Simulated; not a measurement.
**C₂H₃ClGe: an energy map over bond length C4–H7 and angle H7–C4–Ge2**

A grid of calculations on C2H3ClGe, SMILES [Cl][GeH]1[CH]=[CH]1, to see where the energy is lowest and how it rises around there.

Program: an electronic-structure code. Level of theory: RKS PBE0-D4/def2-TZVP. These are calculated values, not measurements.

## 1. The starting structure

SMILES `[Cl][GeH]1[CH]=[CH]1`, 7 atoms, charge 0, spin multiplicity 1.

Atoms are counted from 1 here; the program's logs count them from 0.

Bond lengths: Cl1–Ge2 2.182 Å, Ge2–C3 1.909 Å, Ge2–C4 1.909 Å, Ge2–H5 1.538 Å, C3–C4 1.351 Å, C3–H6 1.103 Å, C4–H7 1.103 Å. Angles: Cl1–Ge2–C3 119.9°, Cl1–Ge2–C4 119.9°, Cl1–Ge2–H5 109.0°, C3–Ge2–C4 41.4°, C3–Ge2–H5 125.9°, C4–Ge2–H5 125.8°, Ge2–C3–C4 69.3°, Ge2–C3–H6 154.1°, C4–C3–H6 136.6°, Ge2–C4–C3 69.3°, Ge2–C4–H7 154.1°, C3–C4–H7 136.6°.

Geometry (Å):

```xyz
7
charge 0, multiplicity 1
Cl   -1.92417   -1.87194   -0.49898
Ge   -0.73232   -0.04554   -0.58131
C     0.32488    0.46864    0.92292
C     1.09829   -0.07795   -0.04071
H    -1.34799    0.90844   -1.61802
H     0.47588    0.87240    1.93845
H     2.16664   -0.32195   -0.16815
```

This geometry comes from a loose relaxation at PBE in a small basis, which is not shown.

## 2. The minimum at this level

input.yaml

```yaml
crystal:
  periodic: [false, false, false]
  atoms:
    - { symbol: Cl, position_ang: [-1.924174, -1.871944, -0.498984] }
    - { symbol: Ge, position_ang: [-0.732317, -0.045537, -0.581311] }
    - { symbol: C, position_ang: [0.324876, 0.468635, 0.922921] }
    - { symbol: C, position_ang: [1.098288, -0.077947, -0.040707] }
    - { symbol: H, position_ang: [-1.347994, 0.908445, -1.618022] }
    - { symbol: H, position_ang: [0.47588, 0.872402, 1.938454] }
    - { symbol: H, position_ang: [2.166641, -0.321954, -0.16815] }
basis:
  gaussian: { orbitals: def2-TZVP }
hamiltonian:
  xc: pbe0
  dispersion: d4
output:
  forces: true
relax:
  f_tol: 0.003
  max_steps: 120
```

Started as:

```bash
$ dft run input.yaml --threads 1 --pin off --max-ram 2560MiB --backend cpu --events-out ev --progress --plain --runs-dir out
```

The log of the run, shortened:

```text
Warning: RAYON_NUM_THREADS=1 ignored (pool sized by the plan → 1); use --threads N
[...]
Functional definition: PBE0
[...]
1161 factors; their error is unknown
[...]
mean field -71149.72055585 eV, -2614.7040034149 hartree, gradient 2.5e-5 eV, S^2 0.000000; 0 other end points of the search recorded, 0 dependent functions left out
[...]
reference -71149.72058452 eV, -2614.7040044684 hartree; 32, 32 occupied and 133, 133 virtual orbitals, 1161 factors
relax step   1: F+E_penalty+E_count = -71149.85663889 eV  Δ(F+E_penalty+E_count) = +0.000e0 eV  max|allowed force component| = 6.047e-1 eV/Å  Δτ_max = 0.0000 Å  (29 SCF iters, accepted)
[...]
relax step   4: F+E_penalty+E_count = -71149.89721567 eV  Δ(F+E_penalty+E_count) = -2.742e-5 eV  max|allowed force component| = 6.112e-3 eV/Å  Δτ_max = 0.0023 Å  (35 SCF iters, accepted)
[...]
relax step   5: F+E_penalty+E_count = -71149.89721745 eV  Δ(F+E_penalty+E_count) = -1.787e-6 eV  max|allowed force component| = 2.396e-3 eV/Å  Δτ_max = 0.0002 Å  (35 SCF iters, accepted)
1161 factors; their error is unknown
[...]
mean field -71149.75985566 eV, -2614.7054476561 hartree, gradient 9.8e-6 eV, S^2 0.000000; 1 other end points of the search recorded, 0 dependent functions left out
[...]
reference -71149.75988408 eV, -2614.7054487004 hartree; 32, 32 occupied and 133, 133 virtual orbitals, 1161 factors
Total energy: -71149.89724587 eV, -2614.7104966532 hartree
Atom 0 at    -1.893923    -1.842802    -0.492709 Å, force    -0.000024    -0.000214     0.000100 eV/Å
Atom 1 at    -0.723322    -0.040389    -0.576697 Å, force     0.000915     0.000649     0.000405 eV/Å
Atom 2 at     0.323577     0.463757     0.911677 Å, force    -0.002396     0.000344     0.000570 eV/Å
Atom 3 at     1.086246    -0.075841    -0.038536 Å, force    -0.000194    -0.001223    -0.002196 eV/Å
Atom 4 at    -1.344323     0.893221    -1.605284 Å, force    -0.000002    -0.000019    -0.000001 eV/Å
Atom 5 at     0.476766     0.854108     1.911616 Å, force     0.001638    -0.000332    -0.000431 eV/Å
Atom 6 at     2.136179    -0.319954    -0.155867 Å, force     0.000063     0.000796     0.001553 eV/Å
Dipole moment:     0.270660     0.332156     0.028612 e Å
```

It took 55 s on 1 thread of Arm Neoverse V2, shared host; peak memory 0.39 GiB.

The steps of the relaxation:

| step | energy from step 1 (eV) | largest force component (eV/Å) |
| --- | --- | --- |
| 1 | 0.0000 | 0.6047 |
| 2 | -0.0376 | 0.1667 |
| 3 | -0.0405 | 0.0135 |
| 4 | -0.0406 | 0.0061 |
| 5 | -0.0406 | 0.0024 |

Close pairs (by a distance rule), those that changed most:

| bond | before (Å) | after (Å) | change (Å) |
| --- | --- | --- | --- |
| Cl1–Ge2 | 2.182 | 2.151 | -0.032 |
| Ge2–C3 | 1.909 | 1.888 | -0.021 |
| Ge2–C4 | 1.909 | 1.888 | -0.021 |
| C4–H7 | 1.103 | 1.084 | -0.019 |
| C3–H6 | 1.103 | 1.084 | -0.019 |
| C3–C4 | 1.351 | 1.333 | -0.019 |
| Ge2–H5 | 1.538 | 1.522 | -0.016 |

## 3. Plan of the scan

First coordinate, bond length C4–H7: 13 values from 0.933 to 1.518 Å. Second coordinate, angle H7–C4–Ge2: 13 values from 119.3 to 179.0 °.

Nothing else is relaxed (all other coordinates rigid). Energies count from the relaxed molecule at the same level.

Of the runs on the grid, 3 are shown in the steps below; the others differ only in the two coordinates.

## 4. The run at bond length C4–H7 = 0.933 Å, angle H7–C4–Ge2 = 129.3°

input.yaml

```yaml
crystal:
  periodic: [false, false, false]
  atoms:
    - { symbol: Cl, position_ang: [-1.893923, -1.842802, -0.492709] }
    - { symbol: Ge, position_ang: [-0.723322, -0.040389, -0.576697] }
    - { symbol: C, position_ang: [0.323577, 0.463757, 0.911677] }
    - { symbol: C, position_ang: [1.086246, -0.075841, -0.038536] }
    - { symbol: H, position_ang: [-1.344323, 0.893221, -1.605284] }
    - { symbol: H, position_ang: [0.476766, 0.854108, 1.911616] }
    - { symbol: H, position_ang: [1.826781, -0.434035, -0.478756] }
basis:
  gaussian: { orbitals: def2-TZVP }
hamiltonian:
  xc: pbe0
  dispersion: d4
output:
  forces: true
```

Started as:

```bash
$ dft run input.yaml --threads 1 --pin off --max-ram 2560MiB --backend cpu --events-out ev --progress --plain --runs-dir out
```

The log of the run, shortened:

```text
Warning: RAYON_NUM_THREADS=1 ignored (pool sized by the plan → 1); use --threads N
[...]
[... 1 set-up line as earlier in the session ...]
[...]
1161 factors; their error is unknown
[...]
mean field -71148.92888234 eV, -2614.6749099497 hartree, gradient 1.7e-5 eV, S^2 0.000000; 0 other end points of the search recorded, 0 dependent functions left out
[...]
reference -71148.92891061 eV, -2614.6749109888 hartree; 32, 32 occupied and 133, 133 virtual orbitals, 1161 factors
Total energy: -71149.06706721 eV, -2614.6799881501 hartree
Atom 0 at    -1.893923    -1.842802    -0.492709 Å, force    -0.026341    -0.026255     0.065772 eV/Å
Atom 1 at    -0.723322    -0.040389    -0.576697 Å, force    -0.448319     0.152526    -0.110139 eV/Å
Atom 2 at     0.323577     0.463757     0.911677 Å, force     0.504818    -0.087906    -0.110902 eV/Å
Atom 3 at     1.086246    -0.075841    -0.038536 Å, force    -7.378268     2.649587     2.779816 eV/Å
Atom 4 at    -1.344323     0.893221    -1.605284 Å, force    -0.031174     0.044601     0.101928 eV/Å
Atom 5 at     0.476766     0.854108     1.911616 Å, force     0.087559    -0.003768     0.058171 eV/Å
Atom 6 at     1.826781    -0.434035    -0.478756 Å, force     7.291726    -2.728785    -2.784647 eV/Å
Dipole moment:     0.317140     0.310875    -0.008632 e Å
```

Run time: 9.2 s. Hardware: 1 thread of Arm Neoverse V2, shared host; peak memory 0.37 GiB.

That is 0.83 eV from the zero.

## 5. Grid point bond length C4–H7 = 1.079 Å, angle H7–C4–Ge2 = 154.1°

Changes to input.yaml since step 4:

```diff
@@ -9,3 +9,3 @@
     - { symbol: H, position_ang: [0.476766, 0.854108, 1.911616] }
-    - { symbol: H, position_ang: [1.826781, -0.434035, -0.478756] }
+    - { symbol: H, position_ang: [2.130156, -0.320648, -0.159217] }
 basis:
```

Started as:

```bash
$ dft run input.yaml --threads 1 --pin off --max-ram 2560MiB --backend cpu --events-out ev --progress --plain --runs-dir out
```

The log of the run, shortened:

```text
Warning: RAYON_NUM_THREADS=1 ignored (pool sized by the plan → 1); use --threads N
[...]
[... 1 set-up line as earlier in the session ...]
[...]
1161 factors; their error is unknown
[...]
mean field -71149.75932039 eV, -2614.7054279855 hartree, gradient 4.1e-5 eV, S^2 0.000000; 0 other end points of the search recorded, 0 dependent functions left out
[...]
reference -71149.75934880 eV, -2614.7054290293 hartree; 32, 32 occupied and 133, 133 virtual orbitals, 1161 factors
Total energy: -71149.89672679 eV, -2614.7104775773 hartree
Atom 0 at    -1.893923    -1.842802    -0.492709 Å, force    -0.000504    -0.000697     0.000835 eV/Å
Atom 1 at    -0.723322    -0.040389    -0.576697 Å, force     0.000054     0.002016    -0.000506 eV/Å
Atom 2 at     0.323577     0.463757     0.911677 Å, force     0.001220     0.000296     0.000582 eV/Å
Atom 3 at     1.086246    -0.075841    -0.038536 Å, force    -0.184667     0.034695     0.006490 eV/Å
Atom 4 at    -1.344323     0.893221    -1.605284 Å, force    -0.000320     0.000415     0.001187 eV/Å
Atom 5 at     0.476766     0.854108     1.911616 Å, force     0.002874    -0.000399     0.000335 eV/Å
Atom 6 at     2.130156    -0.320648    -0.159217 Å, force     0.181342    -0.036325    -0.008923 eV/Å
Dipole moment:     0.271806     0.331872     0.028184 e Å
```

It took 9.3 s on 1 thread of Arm Neoverse V2, shared host; peak memory 0.37 GiB.

Energy on the map's scale: 0.0005 eV.

## 6. Grid point bond length C4–H7 = 1.420 Å, angle H7–C4–Ge2 = 129.3°

Changes to input.yaml since step 5:

```diff
@@ -9,3 +9,3 @@
     - { symbol: H, position_ang: [0.476766, 0.854108, 1.911616] }
-    - { symbol: H, position_ang: [2.130156, -0.320648, -0.159217] }
+    - { symbol: H, position_ang: [2.21332, -0.621003, -0.708539] }
 basis:
```

Started as:

```bash
$ dft run input.yaml --threads 1 --pin off --max-ram 2560MiB --backend cpu --events-out ev --progress --plain --runs-dir out
```

The log of the run, shortened:

```text
Warning: RAYON_NUM_THREADS=1 ignored (pool sized by the plan → 1); use --threads N
[...]
[... 1 set-up line as earlier in the session ...]
[...]
1161 factors; their error is unknown
[...]
mean field -71148.29847877 eV, -2614.6517430460 hartree, gradient 2.7e-5 eV, S^2 0.000000; 0 other end points of the search recorded, 0 dependent functions left out
[...]
reference -71148.29850866 eV, -2614.6517441446 hartree; 32, 32 occupied and 133, 133 virtual orbitals, 1161 factors
Total energy: -71148.43968832 eV, -2614.6569324013 hartree
Atom 0 at    -1.893923    -1.842802    -0.492709 Å, force    -0.024838     0.007541     0.063751 eV/Å
Atom 1 at    -0.723322    -0.040389    -0.576697 Å, force    -0.215757     0.009542    -0.263059 eV/Å
Atom 2 at     0.323577     0.463757     0.911677 Å, force     0.907004     0.022475     0.327715 eV/Å
Atom 3 at     1.086246    -0.075841    -0.038536 Å, force     2.514290    -2.210398    -3.381343 eV/Å
Atom 4 at    -1.344323     0.893221    -1.605284 Å, force    -0.056869     0.049319     0.104077 eV/Å
Atom 5 at     0.476766     0.854108     1.911616 Å, force     0.012421     0.012953     0.073863 eV/Å
Atom 6 at     2.213320    -0.621003    -0.708539 Å, force    -3.136251     2.108567     3.074996 eV/Å
Dipole moment:     0.262546     0.304875    -0.028349 e Å
```

Wall time 8.3 s (1 thread of Arm Neoverse V2, shared host); peak memory 0.38 GiB.

On the map this point reads 1.46 eV.

## 7. The map

169 points were computed. Energies in eV, from the relaxed molecule at the same level:

| angle H7–C4–Ge2 (°) ↓, bond length C4–H7 (Å) → | 0.933 | 0.981 | 1.030 | 1.079 | 1.128 | 1.176 | 1.225 | 1.274 | 1.323 | 1.372 | 1.420 | 1.469 | 1.518 |
| --- | --- | --- | --- | --- | --- | --- | --- | --- | --- | --- | --- | --- | --- |
| 179.0 | 0.93 | 0.61 | 0.43 | 0.36 | 0.38 | 0.46 | 0.59 | 0.75 | 0.94 | 1.14 | 1.35 | 1.57 | 1.78 |
| 174.0 | 0.79 | 0.47 | 0.29 | 0.23 | 0.25 | 0.33 | 0.46 | 0.63 | 0.82 | 1.03 | 1.24 | 1.45 | 1.68 |
| 169.1 | 0.69 | 0.37 | 0.19 | 0.13 | 0.15 | 0.24 | 0.37 | 0.54 | 0.73 | 0.94 | 1.15 | 1.38 | 1.60 |
| 164.1 | 0.61 | 0.29 | 0.12 | 0.06 | 0.08 | 0.17 | 0.31 | 0.48 | 0.67 | 0.88 | 1.10 | 1.32 | 1.55 |
| 159.1 | 0.56 | 0.24 | 0.07 | 0.01 | 0.04 | 0.13 | 0.27 | 0.44 | 0.64 | 0.86 | 1.07 | 1.30 | 1.53 |
| 154.1 | 0.54 | 0.23 | 0.06 | 0.00 | 0.03 | 0.12 | 0.26 | 0.44 | 0.64 | 0.86 | 1.08 | 1.31 | 1.54 |
| 149.2 | 0.55 | 0.24 | 0.07 | 0.01 | 0.05 | 0.14 | 0.28 | 0.46 | 0.67 | 0.88 | 1.10 | 1.33 | 1.57 |
| 144.2 | 0.58 | 0.28 | 0.11 | 0.06 | 0.09 | 0.19 | 0.33 | 0.51 | 0.72 | 0.93 | 1.16 | 1.39 | 1.62 |
| 139.2 | 0.64 | 0.34 | 0.17 | 0.12 | 0.16 | 0.26 | 0.40 | 0.58 | 0.79 | 1.01 | 1.24 | 1.47 | 1.70 |
| 134.3 | 0.73 | 0.42 | 0.26 | 0.21 | 0.25 | 0.35 | 0.50 | 0.68 | 0.89 | 1.11 | 1.33 | 1.57 | 1.80 |
| 129.3 | 0.83 | 0.53 | 0.36 | 0.32 | 0.36 | 0.46 | 0.61 | 0.80 | 1.01 | 1.23 | 1.46 | 1.69 | 1.93 |
| 124.3 | 0.95 | 0.65 | 0.49 | 0.45 | 0.49 | 0.59 | 0.75 | 0.94 | 1.15 | 1.37 | 1.60 | 1.84 | 2.08 |
| 119.3 | 1.09 | 0.79 | 0.64 | 0.59 | 0.64 | 0.75 | 0.90 | 1.09 | 1.31 | 1.54 | 1.77 | 2.00 | 2.24 |

The largest force on an atom (eV/Å) at each point:

| angle H7–C4–Ge2 (°) ↓, bond length C4–H7 (Å) → | 0.933 | 0.981 | 1.030 | 1.079 | 1.128 | 1.176 | 1.225 | 1.274 | 1.323 | 1.372 | 1.420 | 1.469 | 1.518 |
| --- | --- | --- | --- | --- | --- | --- | --- | --- | --- | --- | --- | --- | --- |
| 179.0 | 8.7 | 5.4 | 3.0 | 1.7 | 2.8 | 3.7 | 4.4 | 4.9 | 5.3 | 5.4 | 5.5 | 5.5 | 5.5 |
| 174.0 | 8.6 | 5.2 | 2.7 | 1.4 | 2.4 | 3.4 | 4.1 | 4.6 | 4.9 | 5.1 | 5.1 | 5.2 | 5.1 |
| 169.1 | 8.5 | 5.1 | 2.5 | 1.0 | 2.1 | 3.0 | 3.8 | 4.3 | 4.6 | 4.8 | 4.8 | 4.9 | 4.8 |
| 164.1 | 8.4 | 5.0 | 2.4 | 0.7 | 1.7 | 2.7 | 3.5 | 4.0 | 4.3 | 4.5 | 4.6 | 4.6 | 4.7 |
| 159.1 | 8.4 | 4.9 | 2.3 | 0.4 | 1.5 | 2.5 | 3.3 | 3.8 | 4.2 | 4.5 | 4.6 | 4.7 | 4.7 |
| 154.1 | 8.3 | 4.9 | 2.2 | 0.2 | 1.3 | 2.5 | 3.3 | 3.9 | 4.3 | 4.5 | 4.6 | 4.7 | 4.7 |
| 149.2 | 8.3 | 4.9 | 2.3 | 0.5 | 1.4 | 2.5 | 3.3 | 3.9 | 4.3 | 4.6 | 4.7 | 4.8 | 4.8 |
| 144.2 | 8.4 | 5.0 | 2.4 | 0.8 | 1.5 | 2.6 | 3.4 | 4.0 | 4.4 | 4.6 | 4.7 | 4.8 | 4.8 |
| 139.2 | 8.4 | 5.0 | 2.5 | 1.1 | 1.7 | 2.7 | 3.5 | 4.1 | 4.4 | 4.7 | 4.8 | 4.8 | 4.8 |
| 134.3 | 8.4 | 5.0 | 2.5 | 1.3 | 1.9 | 2.8 | 3.6 | 4.1 | 4.5 | 4.7 | 4.8 | 4.9 | 4.9 |
| 129.3 | 8.3 | 5.0 | 2.5 | 1.5 | 2.1 | 3.0 | 3.7 | 4.2 | 4.6 | 4.8 | 4.9 | 4.9 | 4.9 |
| 124.3 | 8.3 | 4.9 | 2.5 | 1.6 | 2.3 | 3.2 | 4.0 | 4.5 | 4.8 | 5.0 | 5.0 | 5.1 | 5.0 |
| 119.3 | 8.3 | 4.9 | 2.6 | 1.7 | 2.5 | 3.4 | 4.2 | 4.7 | 5.1 | 5.3 | 5.3 | 5.3 | 5.3 |

## 8. What came out

| quantity | value |
| --- | --- |
| lowest point | bond length C4–H7 = 1.079 Å, angle H7–C4–Ge2 = 154.1°, 0.0005 eV |
| highest computed point | bond length C4–H7 = 1.518 Å, angle H7–C4–Ge2 = 119.3°, 2.24 eV above the lowest |
| largest force on an atom (eV/Å) | 0.2 at bond length C4–H7 = 1.079 Å, angle H7–C4–Ge2 = 154.1° to 8.7 at bond length C4–H7 = 0.933 Å, angle H7–C4–Ge2 = 179.0°; 0.2 at the lowest point |
| time for the whole task | 27 min on 1 thread, shared host |

**Reading.** The lowest computed point is at bond length C4–H7 = 1.079 Å, angle H7–C4–Ge2 = 154.1°, 0.0005 eV from the relaxed molecule at the same level. The grid is coarse, so the lowest point of the scanned range may lie between grid points; coordinates that were held can hide deeper minima. The grid shows no well of another kind. The highest computed point, bond length C4–H7 = 1.518 Å, angle H7–C4–Ge2 = 119.3°, lies 2.24 eV above the lowest. Round the minimum the two coordinates are nearly uncoupled.
